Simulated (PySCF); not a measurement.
# C6H4N2: runs on many settings

Aim: see how C6H4N2 (`CC#CC(C#N)C#N`) answers to the choice of functional, basis, grid and SCF options, and what happens with inputs that are wrong on purpose.

The runs use PySCF 2.14.0, with density-fitted response routines of our own; the level of theory stands in each step. All values are computed, except where a source is named. Atoms count from 0, in the outputs and in this text.

### Step 1. The starting structure

12 atoms, charge 0, multiplicity 1; geometry from: GFN2-xTB.

Bonds of the start (Å): C0–C1 1.44, C1–C2 1.20, C2–C3 1.46, C3–C4 1.45, C4–N5 1.14, C3–C6 1.45, C6–N7 1.14, C0–H8 1.09, C0–H9 1.09, C0–H10 1.09, C3–H11 1.10.

### Step 2. J couplings: PBE0/def2-SVPD

The job: settings as JSON, then the geometry in Å.

```
{"job": {"kind": "j", "xc": "PBE0", "basis": "def2-SVPD", "scf": {"level_shift": 0.2}}, "charge": 0, "multiplicity": 1}
C      2.532799     0.377690    -0.053512
C      1.126470     0.059900    -0.088751
C     -0.035654    -0.227634    -0.132016
C     -1.462385    -0.543283    -0.157556
C     -1.960878    -0.655475     1.204126
N     -2.331669    -0.745507     2.279231
C     -2.183325     0.509083    -0.855986
N     -2.729062     1.341703    -1.413098
H      2.679754     1.425198    -0.313261
H      2.924714     0.200807     0.947325
H      3.074508    -0.245650    -0.764049
H     -1.634076    -1.497518    -0.678479
```

Method: PBE0/def2-SVPD indirect spin-spin coupling, non-relativistic, gas phase.

Run with:

```sh
$ OMP_NUM_THREADS=1 python probes_run.py task.json out
```

One launch serves the whole session: the jobs run in the order shown.

What it wrote:

```text
final grid: 110720 points
cycle   1  E = -339.5970724106  dE =  1.364e+00  |g| = 8.373e-01  |ddm| = 6.901e+00
cycle   2  E = -339.3865234115  dE =  2.105e-01  |g| = 1.371e+00  |ddm| = 3.214e+00
cycle   3  E = -339.7440943139  dE = -3.576e-01  |g| = 3.812e-01  |ddm| = 1.485e+00
cycle   4  E = -339.7757712213  dE = -3.168e-02  |g| = 9.969e-02  |ddm| = 6.494e-01
cycle   5  E = -339.7782479102  dE = -2.477e-03  |g| = 1.636e-02  |ddm| = 1.953e-01
cycle   6  E = -339.7783197364  dE = -7.183e-05  |g| = 7.090e-03  |ddm| = 5.211e-02
cycle   7  E = -339.7783298635  dE = -1.013e-05  |g| = 2.214e-03  |ddm| = 2.378e-02
cycle   8  E = -339.7783309194  dE = -1.056e-06  |g| = 5.886e-04  |ddm| = 5.036e-03
cycle   9  E = -339.7783310078  dE = -8.847e-08  |g| = 1.178e-04  |ddm| = 1.397e-03
cycle  10  E = -339.7783310137  dE = -5.881e-09  |g| = 3.142e-05  |ddm| = 4.959e-04
cycle  11  E = -339.7783310144  dE = -6.348e-10  |g| = 1.085e-05  |ddm| = 1.891e-04
level shift removed, Fock matrix diagonalised once more
converged SCF energy = -339.7783310144

Indirect spin-spin couplings (Hz)
  i      j    bonds     total        FC       PSO       DSO        SD
  0 C    1 C    1    152.570   154.101    -1.716     0.185         -
  0 C    2 C    2     18.558    18.835    -0.144    -0.134         -
  0 C    3 C    3      2.694     2.723     0.027    -0.056         -
  0 C    4 C    4     -2.383    -2.375     0.017    -0.025         -
  0 C    6 C    4     -2.375    -2.367     0.017    -0.025         -
  0 C    8 H    1    166.599   165.009     1.003     0.588         -
  0 C    9 H    1    166.650   165.056     1.006     0.588         -
  0 C   10 H    1    167.181   165.585     1.007     0.588         -
  0 C   11 H    4     -2.245    -2.177     0.152    -0.220         -
  1 C    2 C    1    413.592   407.038     6.394     0.159         -
  1 C    3 C    2     23.202    23.358    -0.055    -0.101         -
  1 C    4 C    3      8.735     8.728     0.033    -0.027         -
  1 C    5 N    4     -0.374    -0.341    -0.011     0.022    -0.043
  1 C    6 C    3      8.731     8.723     0.035    -0.027         -
  1 C    7 N    4     -0.375    -0.342    -0.011     0.023    -0.044
  1 C    8 H    2    -20.056   -19.844    -0.042    -0.169         -
  1 C    9 H    2    -20.072   -19.866    -0.036    -0.170         -
  1 C   10 H    2    -19.955   -19.745    -0.032    -0.178         -
  1 C   11 H    3      8.283     8.071     0.580    -0.368         -
  2 C    3 C    1    167.266   167.882    -0.899     0.283         -
  2 C    4 C    2    -25.606   -25.565    -0.122     0.082         -
  2 C    5 N    3     -3.264    -3.277    -0.000     0.024    -0.010
  2 C    6 C    2    -25.614   -25.573    -0.123     0.081         -
  2 C    7 N    3     -3.275    -3.289    -0.000     0.024    -0.010
  2 C    8 H    3     10.273    10.109     0.553    -0.390         -
  2 C    9 H    3     10.180    10.021     0.546    -0.387         -
  2 C   10 H    3      9.939     9.793     0.526    -0.380         -
  2 C   11 H    2    -23.259   -23.253     0.016    -0.022         -
  3 C    4 C    1    158.701   159.416    -1.018     0.303         -
  3 C    5 N    2      3.799     3.622     0.239     0.061    -0.122
  3 C    6 C    1    158.742   159.457    -1.017     0.302         -
  3 C    7 N    2      3.790     3.613     0.238     0.061    -0.122
  3 C    8 H    4     -2.524    -2.467     0.129    -0.186         -
  3 C    9 H    4     -2.478    -2.422     0.127    -0.183         -
  3 C   10 H    4     -2.743    -2.693     0.127    -0.177         -
  3 C   11 H    1    174.811   173.339     0.391     1.081         -
  4 C    5 N    1    -65.482   -59.264    -0.228    -0.008    -5.982
  4 C    6 C    2    -22.491   -22.490    -0.092     0.091         -
  4 C    7 N    3     -3.323    -3.293    -0.026     0.023    -0.026
  4 C    8 H    5      1.031     1.058     0.086    -0.112         -
  4 C    9 H    5      4.929     4.940     0.019    -0.030         -
  4 C   10 H    5      2.977     3.010     0.105    -0.138         -
  4 C   11 H    2    -21.953   -21.976    -0.019     0.041         -
  5 N    6 C    3     -3.323    -3.292    -0.026     0.023    -0.027
  5 N   11 H    3     -3.347    -3.274    -0.303     0.199     0.031
  6 C    7 N    1    -65.488   -59.271    -0.227    -0.008    -5.982
  6 C    8 H    5      4.975     4.985     0.021    -0.032         -
  6 C    9 H    5      2.869     2.902     0.107    -0.140         -
  6 C   10 H    5      1.087     1.113     0.084    -0.110         -
  6 C   11 H    2    -21.972   -21.995    -0.019     0.041         -
  7 N   11 H    3     -3.355    -3.282    -0.303     0.199     0.031
  8 H    9 H    2    -16.388   -15.816     2.331    -2.903         -
  8 H   10 H    2    -16.193   -15.621     2.338    -2.910         -
  8 H   11 H    5      2.376     2.638     0.700    -0.961         -
  9 H   10 H    2    -16.252   -15.679     2.337    -2.909         -
  9 H   11 H    5      0.713     0.939     0.604    -0.830         -
 10 H   11 H    5      4.471     4.602     0.322    -0.454         -
```

It took 37 s on 1 thread of Arm Neoverse V1, shared host; peak memory 0.82 GiB.

The basis is not made for couplings: without tight functions at the nuclei these values are rough.

Beyond four bonds or across contacts, the largest of 1 Hz or more: C6–H8 5.0 Hz, C4–H9 4.9 Hz, H10–H11 4.5 Hz, C4–H10 3.0 Hz.

A choice of the couplings up to four bonds, sorted by the number of bonds, with means over like pairs; isotopes 13C, 1H, 15N:

| pair | bonds | J (Hz) | Fermi contact (Hz) |
| --- | --- | --- | --- |
| C1–C2 | 1 | 413.6 | 407.0 |
| C3–H11 | 1 | 174.8 | 173.3 |
| C2–C3 | 1 | 167.3 | 167.9 |
| C0–H8 | 1 | 166.8 | 165.2 |
| C3–C4 | 1 | 158.7 | 159.4 |
| C0–C1 | 1 | 152.6 | 154.1 |
| C4–N5 | 1 | -65.5 | -59.3 |
| C2–C4 | 2 | -25.6 | -25.6 |
| C2–H11 | 2 | -23.3 | -23.3 |
| C1–C3 | 2 | 23.2 | 23.4 |
| C4–C6 | 2 | -22.5 | -22.5 |
| C4–H11 | 2 | -22.0 | -22.0 |
| C1–H8 | 2 | -20.0 | -19.8 |
| C0–C2 | 2 | 18.6 | 18.8 |
| H8–H9 | 2 | -16.3 | -15.7 |
| C3–N5 | 2 | 3.8 | 3.6 |
| C2–H8 | 3 | 10.1 | 10.0 |
| C1–C4 | 3 | 8.7 | 8.7 |
| C1–H11 | 3 | 8.3 | 8.1 |
| N5–H11 | 3 | -3.4 | -3.3 |
| C4–N7 | 3 | -3.3 | -3.3 |
| C2–N5 | 3 | -3.3 | -3.3 |
| C0–C3 | 3 | 2.7 | 2.7 |
| C3–H8 | 4 | -2.6 | -2.5 |
| C0–C4 | 4 | -2.4 | -2.4 |
| C0–H11 | 4 | -2.2 | -2.2 |

The spin-dipole term was solved for some atoms only; pairs without it lack that part.

Quadrupole couplings from the field gradients of the same density:

| atom | isotope | eQq/h (MHz) | η |
| --- | --- | --- | --- |
| N7 | 14N | -4.114 | 0.04 |
| N5 | 14N | -4.113 | 0.04 |

### Step 3. TDDFT and polarisability: PBE0/def2-SVPD

The job, as its differences from that of step 2:

```diff
@@ -1,2 +1,2 @@
-{"job": {"kind": "j", "xc": "PBE0", "basis": "def2-SVPD", "scf": {"level_shift": 0.2}}, "charge": 0, "multiplicity": 1}
+{"job": {"kind": "uv", "xc": "PBE0", "basis": "def2-SVPD", "nstates": 3, "ntriplets": 5, "tda": false, "scf": {"level_shift": 2.0, "max_cycle": 5}}, "charge": 0, "multiplicity": 1}
 C      2.532799     0.377690    -0.053512
```

Level: TDDFT PBE0/def2-SVPD, vertical, gas phase, core orbitals frozen in the response.

What it wrote:

```text
final grid: 110720 points
cycle   1  E = -339.0202116060  dE =  1.941e+00  |g| = 1.674e+00  |ddm| = 5.902e+00
cycle   2  E = -339.6364895949  dE = -6.163e-01  |g| = 5.655e-01  |ddm| = 2.399e+00
cycle   3  E = -339.7097595218  dE = -7.327e-02  |g| = 3.670e-01  |ddm| = 1.066e+00
cycle   4  E = -339.7405304911  dE = -3.077e-02  |g| = 2.668e-01  |ddm| = 7.292e-01
cycle   5  E = -339.7564979741  dE = -1.597e-02  |g| = 2.027e-01  |ddm| = 3.975e-01
SCF not converged, last energy = -339.7564979741
```

Run time: 6.7 s. Hardware: 1 thread of Arm Neoverse V1, shared host; peak memory 0.68 GiB.

Why it failed: The cap of 5 cycles ended the SCF at a gradient of 2.0e-01. The remedy is to raise the cap. Numbers printed on the way are no properties of the molecule.

(Continued in part 2 of 2.)
